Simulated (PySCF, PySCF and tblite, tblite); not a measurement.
# C5H7NO: a path driven as rotation about a bond, and NMR exchange, part 2 of 2

PySCF and tblite. Atoms count from 0.

## Step 8: Shieldings, start: CAM-B3LYP/pcSseg-1

Job settings and geometry (Å):

```
{"job": {"kind": "nmr", "xc": "CAM-B3LYP", "basis": "pcSseg-1", "pop": false}, "charge": 0, "multiplicity": 1}
C      2.981527     0.423318     0.550204
C      1.940930    -0.069383     0.172567
C      0.761348    -0.771591    -0.337218
O      0.888337    -1.826689    -0.928851
N     -0.441004    -0.168688    -0.103223
C     -1.637948    -0.812092    -0.581521
C     -0.604513     1.077024     0.596973
H      3.907959     0.855755     0.882478
H     -1.353862    -1.741208    -1.089453
H     -2.176338    -0.158968    -1.289441
H     -2.316873    -1.046980     0.256056
H      0.372067     1.468033     0.907145
H     -1.229049     0.942692     1.497248
H     -1.093258     1.828303    -0.047317
```

What it wrote:

```text
coarse grid: 11920 points
cycle   1  E = -324.2252853280  dE =  1.208e+00  |g| = 9.122e-01  |ddm| = 3.399e+00
cycle   2  E = -323.8489256388  dE =  3.764e-01  |g| = 1.706e+00  |ddm| = 2.798e+00
cycle   3  E = -324.3900940753  dE = -5.412e-01  |g| = 1.218e-01  |ddm| = 1.958e+00
cycle   4  E = -324.3928307725  dE = -2.737e-03  |g| = 6.839e-02  |ddm| = 1.398e-01
cycle   5  E = -324.3937432829  dE = -9.125e-04  |g| = 1.485e-02  |ddm| = 4.844e-02
cycle   6  E = -324.3937941965  dE = -5.091e-05  |g| = 5.518e-03  |ddm| = 1.686e-02
cycle   7  E = -324.3938019417  dE = -7.745e-06  |g| = 1.794e-03  |ddm| = 6.723e-03
final grid: 115848 points
cycle   8  E = -324.4616246938  dE = -2.282e-05  |g| = 4.903e-03  |ddm| = 2.079e-02
cycle   9  E = -324.4616194808  dE =  5.213e-06  |g| = 7.273e-03  |ddm| = 9.132e-03
cycle  10  E = -324.4616299304  dE = -1.045e-05  |g| = 9.103e-04  |ddm| = 6.095e-03
cycle  11  E = -324.4616300941  dE = -1.637e-07  |g| = 1.641e-04  |ddm| = 6.863e-04
cycle  12  E = -324.4616301007  dE = -6.578e-09  |g| = 9.883e-05  |ddm| = 2.852e-04
cycle  13  E = -324.4616301030  dE = -2.318e-09  |g| = 3.816e-05  |ddm| = 1.005e-04
cycle  14  E = -324.4616301033  dE = -3.703e-10  |g| = 1.230e-05  |ddm| = 5.241e-05
converged SCF energy = -324.4616301033

GIAO shielding tensors (ppm)
atom      isotropic    diamagn.    paramagn.     s11        s22        s33       span
  0 C       96.547     257.912    -161.364     31.074     35.661    222.906    191.832
  1 C      103.382     259.916    -156.534     -2.845     12.476    300.515    303.360
  2 C       23.675     243.018    -219.343    -72.288     67.771     75.542    147.829
  3 O      -99.689     401.037    -500.726   -408.233   -218.883    328.050    736.283
  4 N      140.094     332.525    -192.431     16.130    172.972    231.180    215.050
  5 C      151.191     243.771     -92.580    123.060    148.158    182.354     59.295
  6 C      145.249     244.978     -99.729    126.655    127.493    181.598     54.943
  7 H       28.475      31.901      -3.426     24.125     24.511     36.790     12.665
  8 H       26.645      29.262      -2.617     21.490     27.240     31.205      9.716
  9 H       29.254      28.776       0.478     24.557     27.179     36.027     11.470
 10 H       29.253      28.708       0.545     24.557     27.173     36.029     11.471
 11 H       27.159      30.141      -2.981     21.995     28.353     31.130      9.135
 12 H       28.747      29.583      -0.835     24.880     26.356     35.006     10.126
 13 H       28.751      29.651      -0.900     24.882     26.366     35.004     10.122
```

It took 18 s on 1 thread of Intel Xeon 6975P-C, shared host; peak memory 0.79 GiB.

In short: HOMO -8.53 eV, LUMO 0.31 eV; dipole 4.02 D.

## Step 9: Shieldings, saddle of leg 1: CAM-B3LYP/pcSseg-1

Job settings and geometry (Å):

```
{"job": {"kind": "nmr", "xc": "CAM-B3LYP", "basis": "pcSseg-1", "pop": false}, "charge": 0, "multiplicity": 1}
C      3.075006    -0.490015     0.629165
C      2.029126    -0.267755     0.057132
C      0.785564     0.001062    -0.643574
O      0.742579     0.193655    -1.830829
N     -0.357076     0.012136     0.212861
C     -1.281338    -1.056587    -0.116118
C     -0.979173     1.322041     0.256615
H      4.001727    -0.687429     1.137341
H     -0.759071    -2.024802    -0.090299
H     -1.747890    -0.938006    -1.114406
H     -2.077617    -1.087117     0.642430
H     -0.236183     2.080099     0.546682
H     -1.768050     1.317985     1.023709
H     -1.427603     1.624733    -0.710708
```

What it wrote:

```text
coarse grid: 11920 points
cycle   1  E = -324.2050291603  dE =  1.134e+00  |g| = 8.770e-01  |ddm| = 3.388e+00
cycle   2  E = -323.9471374802  dE =  2.579e-01  |g| = 1.516e+00  |ddm| = 2.156e+00
cycle   3  E = -324.3579853189  dE = -4.108e-01  |g| = 1.211e-01  |ddm| = 1.432e+00
cycle   4  E = -324.3606544348  dE = -2.669e-03  |g| = 6.343e-02  |ddm| = 1.592e-01
cycle   5  E = -324.3614378384  dE = -7.834e-04  |g| = 1.731e-02  |ddm| = 5.592e-02
cycle   6  E = -324.3614954109  dE = -5.757e-05  |g| = 7.579e-03  |ddm| = 1.866e-02
cycle   7  E = -324.3615089577  dE = -1.355e-05  |g| = 2.881e-03  |ddm| = 7.692e-03
cycle   8  E = -324.3615109691  dE = -2.011e-06  |g| = 8.426e-04  |ddm| = 3.635e-03
final grid: 115848 points
cycle   9  E = -324.4301480357  dE = -2.235e-05  |g| = 3.796e-03  |ddm| = 2.567e-02
cycle  10  E = -324.4301469272  dE =  1.108e-06  |g| = 4.720e-03  |ddm| = 6.877e-03
cycle  11  E = -324.4301511524  dE = -4.225e-06  |g| = 9.867e-04  |ddm| = 3.969e-03
cycle  12  E = -324.4301513220  dE = -1.696e-07  |g| = 1.393e-04  |ddm| = 7.160e-04
cycle  13  E = -324.4301513258  dE = -3.702e-09  |g| = 7.058e-05  |ddm| = 2.507e-04
cycle  14  E = -324.4301513268  dE = -1.090e-09  |g| = 2.670e-05  |ddm| = 7.190e-05
cycle  15  E = -324.4301513270  dE = -1.916e-10  |g| = 7.776e-06  |ddm| = 2.265e-05
converged SCF energy = -324.4301513270

GIAO shielding tensors (ppm)
atom      isotropic    diamagn.    paramagn.     s11        s22        s33       span
  0 C       98.943     257.385    -158.441     23.520     54.050    219.259    195.739
  1 C       99.792     259.140    -159.349     -7.715     11.560    295.530    303.245
  2 C       -2.392     245.832    -248.225   -114.571     29.729     77.665    192.235
  3 O     -305.576     402.082    -707.658   -775.699   -490.302    349.274   1124.973
  4 N      191.780     327.277    -135.498    138.012    177.997    259.330    121.318
  5 C      142.314     244.584    -102.270    116.260    129.891    180.791     64.531
  6 C      142.286     244.586    -102.299    116.263    129.849    180.747     64.483
  7 H       28.433      31.807      -3.374     24.379     24.492     36.427     12.049
  8 H       28.890      29.458      -0.568     24.455     27.326     34.888     10.433
  9 H       28.933      29.494      -0.561     24.878     27.269     34.653      9.775
 10 H       29.209      29.555      -0.345     25.428     27.006     35.193      9.765
 11 H       28.894      29.461      -0.567     24.469     27.326     34.888     10.419
 12 H       29.203      29.550      -0.347     25.411     27.004     35.194      9.784
 13 H       28.931      29.494      -0.562     24.882     27.263     34.650      9.768
```

Run time: 18 s. Hardware: 1 thread of Intel Xeon 6975P-C, shared host; peak memory 0.79 GiB.

In short: HOMO -8.17 eV, LUMO -0.72 eV; dipole 2.18 D.

## Step 10: Single-point energy: CAM-B3LYP/pcSseg-1

Job settings and geometry (Å):

```
{"job": {"kind": "sp", "xc": "CAM-B3LYP", "basis": "pcSseg-1", "pop": false}, "charge": 0, "multiplicity": 1}
C      3.171758    -0.488596     0.541072
C      2.119746    -0.265026    -0.020255
C      0.814494    -0.005814    -0.626063
O      0.691569     0.192611    -1.803027
N     -0.282311    -0.008102     0.282862
C     -0.217797     1.069225     1.249407
C     -0.520790    -1.307301     0.878019
H      4.118373    -0.682946     1.012937
H     -0.070465     2.029016     0.733331
H      0.590281     0.944473     2.000941
H     -1.177745     1.123981     1.784819
H     -0.593404    -2.073255     0.092366
H     -1.484608    -1.283385     1.408723
H      0.263934    -1.615893     1.600828
```

What it wrote:

```text
coarse grid: 11920 points
cycle   1  E = -324.1995903637  dE =  1.144e+00  |g| = 8.854e-01  |ddm| = 3.395e+00
cycle   2  E = -323.9253630940  dE =  2.742e-01  |g| = 1.549e+00  |ddm| = 2.143e+00
cycle   3  E = -324.3573633906  dE = -4.320e-01  |g| = 1.117e-01  |ddm| = 1.491e+00
cycle   4  E = -324.3596083718  dE = -2.245e-03  |g| = 6.344e-02  |ddm| = 1.394e-01
cycle   5  E = -324.3603992601  dE = -7.909e-04  |g| = 1.784e-02  |ddm| = 6.726e-02
cycle   6  E = -324.3604611690  dE = -6.191e-05  |g| = 7.811e-03  |ddm| = 1.894e-02
cycle   7  E = -324.3604758002  dE = -1.463e-05  |g| = 2.937e-03  |ddm| = 8.193e-03
cycle   8  E = -324.3604779125  dE = -2.112e-06  |g| = 8.975e-04  |ddm| = 3.918e-03
final grid: 115848 points
cycle   9  E = -324.4290353519  dE = -2.332e-05  |g| = 3.833e-03  |ddm| = 2.182e-02
cycle  10  E = -324.4290341396  dE =  1.212e-06  |g| = 4.790e-03  |ddm| = 7.576e-03
cycle  11  E = -324.4290385234  dE = -4.384e-06  |g| = 9.986e-04  |ddm| = 4.491e-03
cycle  12  E = -324.4290386979  dE = -1.745e-07  |g| = 1.434e-04  |ddm| = 7.199e-04
cycle  13  E = -324.4290387020  dE = -4.037e-09  |g| = 7.235e-05  |ddm| = 1.798e-04
cycle  14  E = -324.4290387031  dE = -1.177e-09  |g| = 2.774e-05  |ddm| = 7.975e-05
cycle  15  E = -324.4290387034  dE = -2.176e-10  |g| = 8.373e-06  |ddm| = 2.616e-05
converged SCF energy = -324.4290387034
```

It took 10 s on 1 thread of Intel Xeon 6975P-C, shared host; peak memory 0.62 GiB.

This run: HOMO -8.31 eV, LUMO -0.64 eV; dipole 3.81 D.

## Step 11: The path in numbers

Job settings and geometry (Å):

```
{"job": {"smiles": "C#CC(=O)N(C)C", "charge": 0, "mult": 1, "motion": "rotation", "what": "amide", "atoms": [2, 4], "drives": [{"terms": [["t", [1, 2, 4, 5], 0.25], ["t", [1, 2, 4, 6], 0.25], ["t", [3, 2, 4, 5], 0.25], ["t", [3, 2, 4, 6], 0.25]], "by": 180, "n": 12}], "flip": [2, 4], "study": "path", "level": {"kind": "nmr", "xc": "CAM-B3LYP", "basis": "pcSseg-1"}, "fields": [80, 100, 500], "first": 4, "seed": 250, "refine": {"xc": "PBE0", "basis": "def2-SVP"}, "kind": "path"}, "charge": 0, "multiplicity": 1}
C      2.973450     0.403424     0.540739
C      1.920844    -0.047183     0.180583
C      0.768421    -0.757774    -0.334595
O      0.898694    -1.811100    -0.930436
N     -0.429203    -0.170237    -0.102532
C     -1.633176    -0.808017    -0.573278
C     -0.603036     1.076243     0.593267
H      3.872036     0.833658     0.874124
H     -1.354009    -1.728771    -1.082633
H     -2.163856    -0.153374    -1.268986
H     -2.292866    -1.042213     0.266010
H      0.362588     1.463114     0.911671
H     -1.237411     0.931658     1.472676
H     -1.083155     1.810100    -0.060962
```

What it wrote:

```text
stationary points (kcal/mol above the start)
  n  kind          group   xTB      DFT    lowest mode
  0  minimum      Cs       0.00     0.00      90.2
  1  saddle       Cs      19.01    19.81    -128.4
  2  saddle       Cs      19.62    20.21    -116.1
  3  minimum      Cs       0.00     0.00      90.2

GFN2-xTB energies: T/K, barrier G, reaction G (kcal/mol), k forward, k back (1/s)
 150.00    18.74     0.00   3.67e-15   3.68e-15
 200.00    18.85     0.00   2.71e-08   2.72e-08
 250.00    18.97     0.00   0.000373   0.000373
 298.15    19.10     0.00      0.179      0.179
 350.00    19.24     0.00         21         21
 400.00    19.39     0.00        652        652
 500.00    19.71    -0.00   8.15e+04   8.15e+04

PBE0-D3(BJ)/def2-SVP energies: T/K, barrier G, reaction G (kcal/mol), k forward, k back (1/s)
 150.00    20.90     0.00   3.46e-18   3.47e-18
 200.00    21.00     0.00   1.53e-10   1.53e-10
 250.00    21.12     0.00   6.08e-06   6.08e-06
 298.15    21.24     0.00    0.00576    0.00576
 350.00    21.38     0.00       1.13       1.13
 400.00    21.53    -0.00         51         51
 500.00    21.85    -0.00   1.07e+04   1.07e+04

CAM-B3LYP/pcSseg-1 + D3(BJ) energies: T/K, barrier G, reaction G (kcal/mol), k forward, k back (1/s)
 150.00    19.54     0.00   2.93e-16   2.94e-16
 200.00    19.64     0.00   4.21e-09   4.22e-09
 250.00    19.76     0.00   8.54e-05   8.55e-05
 298.15    19.89     0.00     0.0526     0.0526
 350.00    20.04     0.00       7.44       7.44
 400.00    20.19    -0.00        264        264
 500.00    20.51    -0.00   3.98e+04   3.97e+04
```

Barriers by level (kcal/mol; entropies in cal/(mol K)). Zero-point and thermal terms come from xTB in every row. ΔG‡ leaves symmetry out; the rate counts equivalent paths (a factor of 2) and all 2 saddles; effective ΔG‡, where given, is the barrier that would give that rate by Eyring's equation alone:

| level | ΔE‡ | with zero-point | ΔH‡ | ΔS‡ | ΔG‡ (298 K) | ΔE of reaction | k at 298 K (1/s) | effective ΔG‡ |
| --- | --- | --- | --- | --- | --- | --- | --- | --- |
| GFN2-xTB | 19.01 | 18.55 | 18.06 | -3.5 | 19.10 | 0.00 | 0.18 | 18.47 |
| PBE0-D3(BJ)/def2-SVP | 21.27 | 20.71 | 20.25 | -3.3 | 21.24 | 0.00 | 0.0058 | 20.51 |
| CAM-B3LYP/pcSseg-1 + D3(BJ) | 19.81 | 19.35 | 18.85 | -3.5 | 19.89 | 0.00 | 0.053 | 19.20 |

Sites that the driver pairs across this motion, and where their lines would merge (no couplings; faster rotations or exchange between molecules can average them sooner):

| nucleus | sites: shielding (ppm) | proton frequency (MHz) | spread (Hz) | coalescence (K) | lines at 298 K |
| --- | --- | --- | --- | --- | --- |
| 13C | C5: 151.2; C6: 145.2 | 80 | 120 | 400 | 2 |
| 13C | C5: 151.2; C6: 145.2 | 100 | 149 | 404 | 2 |
| 13C | C5: 151.2; C6: 145.2 | 500 | 747 | 432 | 2 |
| 1H | H8, H9, H10: 28.38; H11, H12, H13: 28.22 | 80 | 13 | 367 | 2 |
| 1H | H8, H9, H10: 28.38; H11, H12, H13: 28.22 | 100 | 16 | 370 | 2 |
| 1H | H8, H9, H10: 28.38; H11, H12, H13: 28.22 | 500 | 82 | 394 | 2 |

## Step 12: Results

What follows sums up all 2 parts.

```
                             quantity                               value
barrier (CAM-B3LYP/pcSseg-1 + D3(BJ))  ΔE‡ 19.8, ΔG‡(298 K) 19.9 kcal/mol
                   barrier (GFN2-xTB)                   ΔE‡ 19.0 kcal/mol
                        rate at 298 K                           0.053 s⁻¹
                      end of the path   the start, renumbered or mirrored
                coalescence of 13C C5                    432 K at 500 MHz
```

The barrier is 19.8 kcal/mol at the DFT level (xTB: 19.0); with thermal terms and the count of paths the DFT value gives a rate of 0.053 s⁻¹ at 298 K. An error of 1.4 kcal/mol changes that rate tenfold. The 13C lines of C5 and its partners, 747 Hz apart at 500 MHz, merge at 432 K, so by this path alone the exchange at 298 K is slow for them; other paths were not followed.
